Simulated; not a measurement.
# TeWS: the cost of one run

Program: an electronic-structure code. Level of theory: DFT PBE, scalar-relativistic, plane waves, PAW. These are calculated values, not measurements.

1 further run of the same task is left out (set aside as unsound or not needed).

**1. The starting structure**

The structure is tetragonal, space group P4/mmm (No. 123). The conventional cell has a = 4.459 Å, b = 4.459 Å, c = 4.584 Å, α = 90.00°, β = 90.00°, γ = 90.00°. Te (site symmetry 4/mmm) is surrounded by 2 S at 2.29 Å. Around W (site symmetry 4/mmm) lie 4 S at 3.15 Å. S (site symmetry 4/mmm) has 2 Te at 2.29 Å and 4 W at 3.15 Å as nearest neighbours.

Structure file:

```
CELL_PARAMETERS angstrom
4.45941 0.00000 0.00000
0.00000 4.45941 0.00000
0.00000 0.00000 4.58386
ATOMIC_POSITIONS crystal
Te 0.00000 0.00000 0.00000
W 0.50000 0.50000 0.50000
S 0.00000 0.00000 0.50000
```

Recipe of the guess: random cell by space group and Wyckoff sites (P4/mmm, No. 123). Its size is a rough estimate.

**2. The guess as it stands, on a coarse mesh**

input.yaml

```yaml
crystal:
  lattice:
    - [4.45941344, 0.0, 0.0]
    - [0.0, 4.45941344, 0.0]
    - [0.0, 0.0, 4.58386271]
  atoms:
    - { symbol: Te, position: [0.0, 0.0, 0.0] }
    - { symbol: W, position: [0.5, 0.5, 0.5] }
    - { symbol: S, position: [0.0, 0.0, 0.5] }
basis:
  ecutwfc: 420
kpoints:
  mp_grid: { grid: [4, 4, 4] }
hamiltonian:
  xc: pbe
scf:
  occupations: { method: gaussian, width: 0.1 }
  lower_state_search: "off"
output:
  forces: true
  stress: true
  eigenvalues: true
```

Command:

```bash
dft run input.yaml --threads 1 --pin off --max-ram 2560MiB --backend cpu --events-out ev --progress --plain --runs-dir out
```

What time and memory should one allow on 1 thread of Arm Neoverse V2, shared host?

About 2.1 s, with a peak of 0.35 GiB.
